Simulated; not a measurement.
# An Al vacancy in corundum Al2O3, 119 atoms, charge 0, part 2 of 4

unnamed code, PAW. The steps go on from the part before.

### 3 Single point with HSE06

File in.yaml:

```yaml
crystal:
  lattice:
    - [9.547862, 0.000000, 0.000000]
    - [-4.773931, 8.268691, 0.000000]
    - [0.000000, 0.000000, 13.013576]
  atoms:
    - { symbol: Al, position: [0.333510, 0.162924, 0.183619] }
    - { symbol: Al, position: [0.329668, 0.666769, 0.183760] }
    - { symbol: Al, position: [0.833242, 0.166790, 0.187158] }
    - { symbol: Al, position: [0.837381, 0.671459, 0.183930] }
    - { symbol: Al, position: [0.167511, 0.334296, 0.019249] }
    - { symbol: Al, position: [0.166649, 0.833538, 0.018533] }
    - { symbol: Al, position: [0.665633, 0.333403, 0.019251] }
    - { symbol: Al, position: [0.666494, 0.832709, 0.019317] }
    - { symbol: Al, position: [0.176874, 0.337332, 0.314227] }
    - { symbol: Al, position: [0.166686, 0.833660, 0.314729] }
    - { symbol: Al, position: [0.663322, 0.339419, 0.314241] }
    - { symbol: Al, position: [0.660167, 0.823172, 0.314450] }
    - { symbol: Al, position: [0.166349, 0.333390, 0.520055] }
    - { symbol: Al, position: [0.166666, 0.833449, 0.518850] }
    - { symbol: Al, position: [0.667290, 0.333924, 0.520463] }
    - { symbol: Al, position: [0.666955, 0.833795, 0.519899] }
    - { symbol: Al, position: [0.999848, 0.000873, 0.351416] }
    - { symbol: Al, position: [0.999364, 0.499515, 0.351475] }
    - { symbol: Al, position: [0.500434, 0.999815, 0.351164] }
    - { symbol: Al, position: [0.999693, 0.001320, 0.148187] }
    - { symbol: Al, position: [0.999250, 0.498948, 0.148383] }
    - { symbol: Al, position: [0.501216, 0.000483, 0.148053] }
    - { symbol: Al, position: [0.499722, 0.499993, 0.157665] }
    - { symbol: Al, position: [0.001028, 0.000843, 0.648885] }
    - { symbol: Al, position: [0.999535, 0.500726, 0.648847] }
    - { symbol: Al, position: [0.499692, 0.999285, 0.648820] }
    - { symbol: Al, position: [0.500016, 0.500341, 0.647254] }
    - { symbol: Al, position: [0.000273, 0.000497, 0.852691] }
    - { symbol: Al, position: [0.999801, 0.500275, 0.852719] }
    - { symbol: Al, position: [0.499997, 0.999990, 0.852636] }
    - { symbol: Al, position: [0.500025, 0.500261, 0.851973] }
    - { symbol: Al, position: [0.334402, 0.166866, 0.685738] }
    - { symbol: Al, position: [0.332271, 0.665906, 0.685724] }
    - { symbol: Al, position: [0.833366, 0.166820, 0.686962] }
    - { symbol: Al, position: [0.833458, 0.668081, 0.685697] }
    - { symbol: Al, position: [0.330812, 0.164816, 0.481275] }
    - { symbol: Al, position: [0.334071, 0.669195, 0.481165] }
    - { symbol: Al, position: [0.833532, 0.166823, 0.483639] }
    - { symbol: Al, position: [0.834959, 0.666529, 0.480988] }
    - { symbol: Al, position: [0.334141, 0.167920, 0.980854] }
    - { symbol: Al, position: [0.333471, 0.666131, 0.980916] }
    - { symbol: Al, position: [0.833365, 0.166947, 0.982097] }
    - { symbol: Al, position: [0.832295, 0.666820, 0.980943] }
    - { symbol: Al, position: [0.166782, 0.333603, 0.815001] }
    - { symbol: Al, position: [0.166707, 0.833656, 0.814928] }
    - { symbol: Al, position: [0.666615, 0.333661, 0.814990] }
    - { symbol: Al, position: [0.666592, 0.833426, 0.815029] }
    - { symbol: O, position: [0.152461, 0.999022, 0.249444] }
    - { symbol: O, position: [0.152000, 0.499619, 0.249742] }
    - { symbol: O, position: [0.652648, 0.998817, 0.250434] }
    - { symbol: O, position: [0.662128, 0.499991, 0.241292], spin: 0.167 }
    - { symbol: O, position: [0.333803, 0.013385, 0.082761] }
    - { symbol: O, position: [0.333207, 0.513684, 0.083155] }
    - { symbol: O, position: [0.832883, 0.014053, 0.083565] }
    - { symbol: O, position: [0.835090, 0.514298, 0.081595] }
    - { symbol: O, position: [0.001285, 0.154394, 0.250499] }
    - { symbol: O, position: [0.001209, 0.653990, 0.249485] }
    - { symbol: O, position: [0.500721, 0.152794, 0.249650] }
    - { symbol: O, position: [0.499310, 0.661292, 0.241939], spin: 0.167 }
    - { symbol: O, position: [0.338405, 0.338010, 0.241588], spin: 0.167 }
    - { symbol: O, position: [0.346188, 0.847716, 0.249343] }
    - { symbol: O, position: [0.846178, 0.347518, 0.250474] }
    - { symbol: O, position: [0.847454, 0.848499, 0.249853] }
    - { symbol: O, position: [0.178799, 0.164784, 0.081297] }
    - { symbol: O, position: [0.179265, 0.666382, 0.082839] }
    - { symbol: O, position: [0.680867, 0.167279, 0.083487] }
    - { symbol: O, position: [0.680228, 0.667092, 0.083417] }
    - { symbol: O, position: [0.180819, 0.013989, 0.583770] }
    - { symbol: O, position: [0.179305, 0.513497, 0.585599] }
    - { symbol: O, position: [0.680638, 0.013897, 0.584185] }
    - { symbol: O, position: [0.680375, 0.515050, 0.582491] }
    - { symbol: O, position: [0.166690, 0.180457, 0.416727] }
    - { symbol: O, position: [0.165330, 0.680616, 0.417091] }
    - { symbol: O, position: [0.666997, 0.179268, 0.416585] }
    - { symbol: O, position: [0.684087, 0.699818, 0.417805], spin: 0.167 }
    - { symbol: O, position: [0.011421, 0.333187, 0.417120] }
    - { symbol: O, position: [0.015351, 0.835001, 0.417112] }
    - { symbol: O, position: [0.516099, 0.315643, 0.418060], spin: 0.167 }
    - { symbol: O, position: [0.513484, 0.833555, 0.416646] }
    - { symbol: O, position: [0.013759, 0.180784, 0.916767] }
    - { symbol: O, position: [0.013289, 0.680756, 0.916781] }
    - { symbol: O, position: [0.513753, 0.180633, 0.916462] }
    - { symbol: O, position: [0.513747, 0.680585, 0.916227] }
    - { symbol: O, position: [0.999706, 0.347325, 0.750750] }
    - { symbol: O, position: [0.000454, 0.847688, 0.750715] }
    - { symbol: O, position: [0.500477, 0.347695, 0.749801] }
    - { symbol: O, position: [0.499888, 0.846717, 0.749910] }
    - { symbol: O, position: [0.486379, 0.319815, 0.083040] }
    - { symbol: O, position: [0.485575, 0.821301, 0.081165] }
    - { symbol: O, position: [0.986256, 0.319422, 0.083549] }
    - { symbol: O, position: [0.986769, 0.820916, 0.082843] }
    - { symbol: O, position: [0.486900, 0.166233, 0.585524] }
    - { symbol: O, position: [0.485410, 0.665884, 0.582360] }
    - { symbol: O, position: [0.986462, 0.167240, 0.584355] }
    - { symbol: O, position: [0.986202, 0.667191, 0.583768] }
    - { symbol: O, position: [0.334503, 0.319913, 0.582336] }
    - { symbol: O, position: [0.333066, 0.819468, 0.583770] }
    - { symbol: O, position: [0.833045, 0.319615, 0.584335] }
    - { symbol: O, position: [0.834195, 0.821193, 0.585619] }
    - { symbol: O, position: [0.300114, 0.484419, 0.417687], spin: 0.167 }
    - { symbol: O, position: [0.319750, 0.984905, 0.417110] }
    - { symbol: O, position: [0.819764, 0.486608, 0.416677] }
    - { symbol: O, position: [0.820989, 0.988685, 0.416793] }
    - { symbol: O, position: [0.319629, 0.333643, 0.916170] }
    - { symbol: O, position: [0.319252, 0.832980, 0.916578] }
    - { symbol: O, position: [0.819462, 0.333573, 0.916849] }
    - { symbol: O, position: [0.819544, 0.833637, 0.916635] }
    - { symbol: O, position: [0.347108, 0.999854, 0.750574] }
    - { symbol: O, position: [0.347014, 0.499832, 0.749762] }
    - { symbol: O, position: [0.847380, 0.000518, 0.750766] }
    - { symbol: O, position: [0.846625, 0.500413, 0.749909] }
    - { symbol: O, position: [0.153556, 0.153617, 0.749902] }
    - { symbol: O, position: [0.152576, 0.653303, 0.750637] }
    - { symbol: O, position: [0.653036, 0.152932, 0.750687] }
    - { symbol: O, position: [0.652630, 0.653278, 0.749830] }
    - { symbol: O, position: [0.166664, 0.486486, 0.916534] }
    - { symbol: O, position: [0.167248, 0.986800, 0.916611] }
    - { symbol: O, position: [0.666616, 0.486532, 0.916283] }
    - { symbol: O, position: [0.666762, 0.986549, 0.916717] }
  symmetry: { detect: false }
kpoints:
  mp_grid: { grid: [1, 1, 1], shift: [0.25, 0.25, 0.25] }
hamiltonian:
  xc: hse06
magnetization:
  spin_polarized: true
scf:
  occupations: { method: fermi_dirac, width: 0.01 }
output:
  forces: true
  eigenvalues: true
  populations: true
  eigenstates: { kpoints: [[0.25, 0.25, 0.25]], e_range: [-6.0, 6.0], localisation: true }
```

Started as:

```bash
> dft run in.yaml --threads 4 --pin off --max-ram 42750MiB --runs-dir r --events-out ev --progress --plain --backend cuda --devices 0, --max-vram 37GiB
```

Output:

```text
Pseudopotentials: kind: paw
Functional definition: HSE06
  parameter a = 0.25
  parameter omega = 0.11/bohr
  exchange = pbe_x - a*pbe_x_sr(omega) + a*exact_x_sr(omega)
  correlation = pbe_c
Crystal: 119 atoms, lattice volume = 1027.400 Å³
Basis set: ecut = 420 eV, 20023 PW (Γ), exchange–correlation on 128×128×180 points (8 copies of the dense FFT grid, shifted against one another)
Bands: 407, of which v1, the nominal top of the filled ones, is band 287 counted from 1 (286 counted from 0)
Symmetry: 1 space group operations
k-points: 1
Non-local potential: Al, projectors of the file, l = 0: 2, l = 1: 2, l = 2: 1
Non-local potential: O, projectors of the file, l = 0: 2, l = 1: 2, l = 2: 1
PAW form: soft (Blöchl's): semilocal exchange-correlation on the pseudo side does not see the compensation charge
PAW frozen core: Al, regenerated for the run's functional, and the local potential with it (the file was generated under x = pbe(κ = 0.804, μ = 0.2195149727645171), c = pbe(β = 0.06672455060314922))
PAW frozen core: O, regenerated for the run's functional, and the local potential with it (the file was generated under x = pbe(κ = 0.804, μ = 0.2195149727645171), c = pbe(β = 0.06672455060314922))
PAW one-centre angular grid: Al, 110 points (default); XC on 64 Gauss nodes
PAW one-centre angular grid: O, 110 points (default); XC on 96 Gauss nodes
Initial density: superposition of atomic densities (chi_scale 0.1, normalization cell, long waves kept (reshape's long-wave potential 0.25 eV rms))
Starting moments: Σ|m| = 1.002 μB on 6 of 119 sites
Initial wavefunctions: pseudopotential atomic-orbital guess
Functional: x = pbe(κ = 0.804, μ = 0.2195149727645171), c = pbe(β = 0.06672455060314922), warm-up for x = pbe(κ = 0.804, μ = 0.2195149727645171) + 0.25 (exact − pbe) at short range (hse, ω = 0.20786987370883472 Å⁻¹), c = pbe(β = 0.06672455060314922); HSE06 as pw.x's `hse` composes it (authors' and Libxc's form: `xc: wpbeh`)
iter 1 solved again at ethr=2.90e-2 eV; its pass at ethr=1.00e-1 eV (dr2=1.66e2 eV) is discarded
SCF iter   1: F=—  HF=-66330.248144 eV  |F-HF|=—  |Δ(HF+E_count)|=         —  Δρ=6.54e-2 (↑6.41e-2 ↓6.54e-2)  dr2=1.66e2  dr2_m=2.88e-1  M=1.006 μB ∫|m|=1.104 μB  β_m=0.30  ethr=2.90e-2  ⟨swp⟩=4.0  Hψ=4585  notcnv=0
preconditioner: auto → none  [insulator: Δε(μ)=0.117 eV  Ē_g=18.404 eV  σ=0.010 eV  W_gap=0.99  n_scr=250 (ndim 8)  ℏωp=27.7 eV  f_vac=0.000  D(μ)=0.58/eV (n_scr^D=0)]
[... 6 lines of SCF cycles left out ...]
SCF iter   8: F=—  HF=-66285.913004 eV  |F-HF|=—  |Δ(HF+E_count)|=    2.14e0  Δρ=1.63e-2 (↑1.37e-2 ↓1.63e-2)  dr2=1.37e1  dr2_m=1.23e-1  M=1.089 μB ∫|m|=1.190 μB  β_m=0.30  ethr=2.41e-3  ⟨swp⟩=4.0  Hψ=1760  notcnv=0
SCF iter   9: F=—  HF=-66286.101428 eV  |F-HF|=—  |Δ(HF+E_count)|=   1.88e-1  Δρ=1.48e-2 (↑8.56e-3 ↓1.48e-2)  dr2=8.01e0  dr2_m=2.60e-1  M=0.995 μB ∫|m|=1.113 μB  β_m=0.30  ethr=2.39e-3  ⟨swp⟩=5.0  Hψ=1914  notcnv=0
[... 7 lines left out ...]
spin-set hold released at iteration 15 (site moments contracting): the magnetisation degrees of freedom join the quasi-Newton model from the next iteration; the mixer history was flushed
[... 4 lines left out ...]
Initial density: handed on by an earlier stage of this run
Starting moments: Σ|m| = 1.002 μB on 6 of 119 sites; this step starts from the density that it was given
Initial wavefunctions: those handed on with the density
Functional: x = pbe(κ = 0.804, μ = 0.2195149727645171) + 0.25 (exact − pbe) at short range (hse, ω = 0.20786987370883472 Å⁻¹), c = pbe(β = 0.06672455060314922); HSE06 as pw.x's `hse` composes it (authors' and Libxc's form: `xc: wpbeh`)
Exchange kernel: α = 0.2500, screened, ω = 0.2079 Å⁻¹, Wigner–Seitz truncation, v(0) = 896.8962 eV·Å³, q-mesh 1×1×1, nearest image of the exchange supercell L = 9.55 Å, pair-density grid 48×48×64, without the augmentation charges, whose exchange is taken in its separable form (sized by the pseudopotential files, 60×60×90 at the most)
Frozen-core exchange: fock
[... 1 line left out ...]
[... from here the SCF cycle lines were not kept, up to the last twenty ...]
preconditioner: auto → none  [insulator: Δε(μ)=0.580 eV  Ē_g=20.010 eV  σ=0.010 eV  W_gap=1.00  n_scr=250 (ndim 8)  ℏωp=27.7 eV  f_vac=0.002  D(μ)=0.00/eV (n_scr^D=0)]
hybrid outer 1: dexx = +2.268e-1 eV, tail = 1.79e-1 eV
preconditioner: auto → none  [insulator: Δε(μ)=0.590 eV  Ē_g=20.009 eV  σ=0.010 eV  W_gap=1.00  n_scr=250 (ndim 8)  ℏωp=27.7 eV  f_vac=0.002  D(μ)=0.00/eV (n_scr^D=0)]
hybrid outer 2: dexx = +1.508e-2 eV, tail = 3.93e-2 eV, magnetization grown 1.0534 times (not accepted), Δε = 6.87e-2 eV (about 5.36e-2 eV left of the loop's levels), ΔF = 1.93e-1 eV/Å (tail 5.58e-1)
preconditioner: auto → none  [insulator: Δε(μ)=0.592 eV  Ē_g=20.007 eV  σ=0.010 eV  W_gap=1.00  n_scr=250 (ndim 8)  ℏωp=27.7 eV  f_vac=0.002  D(μ)=0.00/eV (n_scr^D=0)]
hybrid outer 3: dexx = +1.012e-2 eV, tail = 5.00e-2 eV, Δε = 7.21e-2 eV (about 3.21e-2 eV left of the loop's levels), ΔF = 1.95e-1 eV/Å (tail 8.84e-1)
preconditioner: auto → none  [insulator: Δε(μ)=0.589 eV  Ē_g=20.005 eV  σ=0.010 eV  W_gap=1.00  n_scr=250 (ndim 8)  ℏωp=27.7 eV  f_vac=0.002  D(μ)=0.00/eV (n_scr^D=0)]
[... 1 line left out ...]
hybrid outer 4: dexx = +7.996e-3 eV, tail = 1.08e-3 eV, Δε = 7.32e-2 eV (about 7.21e-2 eV left of the loop's levels), ΔF = 1.94e-1 eV/Å (tail 1.91e-1)
preconditioner: auto → none  [insulator: Δε(μ)=0.580 eV  Ē_g=20.004 eV  σ=0.010 eV  W_gap=1.00  n_scr=250 (ndim 8)  ℏωp=27.7 eV  f_vac=0.002  D(μ)=0.00/eV (n_scr^D=0)]
[... 4 lines left out ...]
SCF iter   9: F=—  HF=-66300.130544 eV  |F-HF|=—  |Δ(HF+E_count)|=   2.82e-9  Δρ=6.62e-7 (↑2.17e-7 ↓6.62e-7)  dr2=1.23e-8  dr2_m=1.15e-9  M=3.000 μB ∫|m|=3.393 μB  β_m=0.61  ethr=2.25e-12 (applied; sched 1.54e-12)  ⟨swp⟩=7.0  Hψ=1544  notcnv=0  defer=19
SCF iter  10: F=—  HF=-66300.130544 eV  |F-HF|=—  |Δ(HF+E_count)|=   2.21e-9  Δρ=7.63e-7 (↑1.39e-7 ↓7.63e-7)  dr2=1.54e-8  dr2_m=1.34e-9  M=3.000 μB ∫|m|=3.393 μB  β_m=0.54  ethr=2.08e-12 (applied; sched 1.03e-12)  ⟨swp⟩=5.0  Hψ=1470  notcnv=0  defer=19
SCF iter  11: F=—  HF=-66300.130544 eV  |F-HF|=—  |Δ(HF+E_count)|=  6.55e-10  Δρ=6.83e-7 (↑1.29e-7 ↓6.83e-7)  dr2=1.30e-8  dr2_m=1.13e-9  M=3.000 μB ∫|m|=3.393 μB  β_m=0.46  ethr=2.11e-12 (applied; sched 1.03e-12)  ⟨swp⟩=6.0  Hψ=1481  notcnv=0  defer=15
SCF iter  12: F=—  HF=-66300.130544 eV  |F-HF|=—  |Δ(HF+E_count)|=   2.37e-9  Δρ=1.47e-7 (↑9.02e-8 ↓1.47e-7)  dr2=4.97e-10  dr2_m=5.22e-11  M=3.000 μB ∫|m|=3.393 μB  β_m=0.55  ethr=2.11e-12 (applied; sched 1.03e-12)  ⟨swp⟩=5.0  Hψ=1463  notcnv=0  defer=16
SCF iter  13: F=—  HF=-66300.130544 eV  |F-HF|=—  |Δ(HF+E_count)|=  2.91e-11  Δρ=3.16e-7 (↑3.85e-8 ↓3.16e-7)  dr2=2.49e-9  dr2_m=2.62e-10  M=3.000 μB ∫|m|=3.393 μB  β_m=0.55  ethr=2.00e-12 (applied; sched 1.00e-12)  ⟨swp⟩=11.0  Hψ=1457  notcnv=0
SCF iter  14: F=—  HF=-66300.130544 eV  |F-HF|=—  |Δ(HF+E_count)|=  6.40e-10  Δρ=1.64e-7 (↑3.03e-8 ↓1.64e-7)  dr2=6.05e-10  dr2_m=7.74e-11  M=3.000 μB ∫|m|=3.393 μB  β_m=0.65  ethr=2.10e-12 (applied; sched 1.00e-12)  ⟨swp⟩=11.5  Hψ=1452  notcnv=0
SCF iter  15: F=-66300.130544 eV  HF=-66300.130544 eV  |F-HF|=7.28e-11  |Δ(HF+E_count)|=  1.89e-10  Δρ=7.85e-8 (↑2.99e-8 ↓7.85e-8)  dr2=1.48e-10  dr2_m=1.66e-11  M=3.000 μB ∫|m|=3.393 μB  ethr=2.10e-12 (applied; sched 1.00e-12)  ⟨swp⟩=10.0  Hψ=1441  notcnv=0
SCF 6 converged in 15 iterations: F = -66300.130544 eV  dr2 = 1.48e-10
  Residual-converged pass: ⟨swp⟩=3.0  Hψ=1393  notcnv=0  max |occ|·‖R‖ = 2.6e-7 eV (tolerance 2.7e-7 eV)  dr2=1.50e-10  dr2_m=1.66e-11  dr2_onsite=5.02e-12  max |Δocc| = 9.2e-23
hybrid outer 5: dexx = +7.441e-7 eV, tail = 1.13e-9 eV, magnetization grown 1.0490 times (not accepted), Δε = 8.49e-4 eV (about 3.51e-5 eV left of the loop's levels), ΔF = 2.33e-3 eV/Å (tail 1.58e-4)
SCF iter   1: F=—  HF=-66300.130544 eV  |F-HF|=—  |Δ(HF+E_count)|=         —  Δρ=2.25e-7 (↑3.77e-8 ↓2.25e-7)  dr2=9.81e-10  dr2_m=1.22e-10  M=3.000 μB ∫|m|=3.393 μB  β_m=0.30  ethr=2.54e-12 (applied; sched 1.00e-12)  ⟨swp⟩=20.0  Hψ=2934  notcnv=16
SCF iter   2: F=—  HF=-66300.130544 eV  |F-HF|=—  |Δ(HF+E_count)|=  1.60e-10  Δρ=1.50e-7 (↑6.25e-8 ↓1.50e-7)  dr2=7.44e-10  dr2_m=3.75e-11  M=3.000 μB ∫|m|=3.393 μB  β_m=0.24  ethr=3.38e-12 (applied; sched 1.00e-12)  ⟨swp⟩=2.0  Hψ=1387  notcnv=0
SCF iter   3: F=-66300.130544 eV  HF=-66300.130544 eV  |F-HF|=1.46e-11  |Δ(HF+E_count)|=  1.02e-10  Δρ=4.49e-8 (↑3.56e-8 ↓4.49e-8)  dr2=1.24e-11  dr2_m=1.18e-11  M=3.000 μB ∫|m|=3.393 μB  ethr=2.04e-12 (applied; sched 1.00e-12)  ⟨swp⟩=8.0  Hψ=1415  notcnv=0
SCF 7 converged in 3 iterations: F = -66300.130544 eV  dr2 = 1.24e-11
  Residual-converged pass: ⟨swp⟩=2.0  Hψ=1255  notcnv=0  max |occ|·‖R‖ = 2.2e-7 eV (tolerance 2.7e-7 eV)  dr2=1.25e-11  dr2_m=1.20e-11  dr2_onsite=2.01e-12  max |Δocc| = 9.9e-25
hybrid outer 6: dexx = +2.704e-11 eV, tail = 8.87e-11 eV, Δε = 4.52e-6 eV (about 4.64e-6 eV left of the loop's levels), ΔF = 1.49e-5 eV/Å (tail 4.02e-5)
NSCF: frozen V_eff on 1 k-points
this state was not tested for a lower state beside it, because the functional holds exact exchange (a hybrid, or Hartree-Fock), whose exchange loop this test does not read (fock_operator); the stability check (scf.self_checks: high) cannot read this state: a pseudopotential is PAW: the check reads norm-conserving sets alone
hybrid SCF converged: 6 outer / 84 inner (+35 warm-up), last move |dexx| = 2.70e-11 eV, tail = 8.87e-11 eV
Magnetization: 3.0000 μB (288.0000 up, 285.0000 down)
Absolute magnetization: 3.3966 μB (∫|ρ↑−ρ↓|, with the PAW one-centre terms)
Spin contamination: 0.0205 ħ² per cell (⟨S²⟩ above its minimum at these occupations)
Per-site moments (μB) at R_I (Å): [(-0.0008627093035396627, 0.7479479882531723), (-0.0008900762532569742, 0.747541647647255), (-6.187546379275291e-6, 0.7670311132660654), (-0.0011319025620288362, 0.7491139987326095), (-9.933722590685208e-5, 0.7626680448399733), (-9.515911857139116e-6, 0.7666092856313712), (-0.00013319803465967385, 0.7620762345088568), (-0.00011400690096565591, 0.7629424223733899), [...]
Free energy (F): -66300.130544 eV
Harris-Foulkes:  -66300.130544 eV  (|F-HF|=2.91e-11)
Internal energy: -66300.130544 eV  (E = F + TS)
E sigma→0 (E₀):  -66300.130544 eV
Fermi energy:    7.241404 eV
--- Per-component energies (eV) ---
  E_band       = -392.149603
  E_kinetic    = 14228.663372
  E_local      = -24107.889863  (includes V_loc(G=0)·N_el)
  E_nonlocal   = 3789.263084
  E_hartree    = 8946.948708
  E_xc         = -5893.634123
  E_vxc        = -6653.288515  (∫ρ·V_xc dr)
  E_exx        = -1627.153759  (= α·E_x^exact, valence–valence)
  E_paw        = -33203.376330  (= ΣΔE_a)
  E_vpaw       = -2288.667809  (= ΣTr[D̂ρ^β])
  E_aug_tail   = 0.180237  (compensation charges beyond the density's cutoff)
  E_ewald      = -28429.104500
  E_core_change = -4.027370  (= ΣΔE_core)
  E_smearing   = -0.000000  (= −TS)
  E_closure    = -0.000000  (closes the sum)
  Σ components = -66300.130544   (vs F -66300.130544, Δ=1.46e-11)
--- Forces (eV/Å), atoms counted from 1 ---
  atom   1  Al    -0.22270826     0.17330724    -0.21631699
  atom   2  Al     0.28248753     0.07403199    -0.24916182
[... 6 atoms left out ...]
  atom   9  Al    -0.01435531    -0.48435039    -0.95091746
[... 1 atom left out ...]
  atom  11  Al     0.48775485     0.06993707    -0.76601800
  atom  12  Al    -0.37976980     0.20978952    -0.84584890
  atom  13  Al    -0.24885989    -0.53407855     0.48781079
[... 1 atom left out ...]
  atom  15  Al     0.56249847     0.02736076     0.47119378
[... 7 atoms left out ...]
  atom  23  Al    -0.19713531     0.01938627     0.03001534
[... 12 atoms left out ...]
  atom  36  Al    -0.41024378    -0.63360980     0.38623694
  atom  37  Al    -0.31995061     0.71756803     0.38766162
[... 1 atom left out ...]
  atom  39  Al     0.66097274    -0.01137689     0.34931270
[... 11 atoms left out ...]
  atom  51  O      0.05350605    -0.00986697     0.35865987
[... 7 atoms left out ...]
  atom  59  O      0.01517666     0.05419695     0.32730537
  atom  60  O     -0.02667614    -0.02948491     0.36912286
[... 14 atoms left out ...]
  atom  75  O      0.05856528    -0.06036971    -0.09274992
[... 2 atoms left out ...]
  atom  78  O     -0.01304419     0.00972833    -0.13223355
[... 21 atoms left out ...]
  atom 100  O     -0.02924140     0.01608983    -0.07862089
[... 19 atoms left out ...]
  max |Σ_I F_I| component: 3.88e-5 eV/Å
--- Band table (eV) ---
  k-point 0 ↑: bands = [... 274 lower levels ..., "5.7586", "5.7899", "5.8177", "5.8520", "5.8738", "5.9113", "5.9277", "5.9784", "6.0149", "6.0590", "6.0666", "6.1183", "6.2126", "6.2357", "15.2543", "15.9949", "16.1030", "16.1478", "16.7018", "16.7511", "16.9942", "17.3924", "17.4229", "17.5092", ... 109 higher levels ...]
[... 1 line left out ...]
--- Löwdin populations: 119 sites ---
  site symbol       q [e]    m [muB]
     0     Al      1.6649    -0.0070
     1     Al      1.6647    -0.0068
[... 6 atoms left out ...]
     8     Al      1.6481    -0.0200
[... 1 atom left out ...]
    10     Al      1.6471    -0.0217
[... 11 atoms left out ...]
    22     Al      1.6652    -0.0152
[... 27 atoms left out ...]
    50      O      6.7230     0.2972
[... 7 atoms left out ...]
    58      O      6.7663     0.2146
    59      O      6.7626     0.2232
[... 14 atoms left out ...]
    74      O      6.5820     0.5710
[... 2 atoms left out ...]
    77      O      6.5463     0.6310
[... 21 atoms left out ...]
    99      O      6.5495     0.6238
[... 19 atoms left out ...]
  spilling = 0.008205 (of n_electrons = 573.000000)
```

Wall time 1.7 min (1 × NVIDIA H100 80GB HBM3 with 4 threads of AMD EPYC 7R13, shared host); peak host memory 3.6 GiB.

Top filled level 6.951 eV, lowest empty level 7.531 eV: 0.58 eV apart at the single k point (¼, ¼, ¼). This point lies off Γ, so the spacing can exceed the gap by much.

The states next to the gap (eigenstates.tsv), from the top filled level:

```
level (eV)  spin  filling  atoms sharing it  main element  its share  largest atom
     -0.47  down     1.00              17.4             O       0.95    O78 (0.10)
     -0.04  down     1.00               6.8             O       0.95    O59 (0.30)
      0.00  down     1.00               7.5             O       0.95    O51 (0.27)
      0.58  down     0.00              10.6             O       0.95    O51 (0.17)
      0.69  down     0.00               6.0             O       0.95    O75 (0.29)
      0.86  down     0.00               5.6             O       0.96    O78 (0.35)
```

The largest force by HSE06 is 1.07 eV/Å, on Al9: the geometry is not this level's minimum.

Largest Löwdin moments: O78 +0.63, O100 +0.62, O75 +0.57, O51 +0.30, O60 +0.22, O59 +0.21.

[end of part 2 of 4]
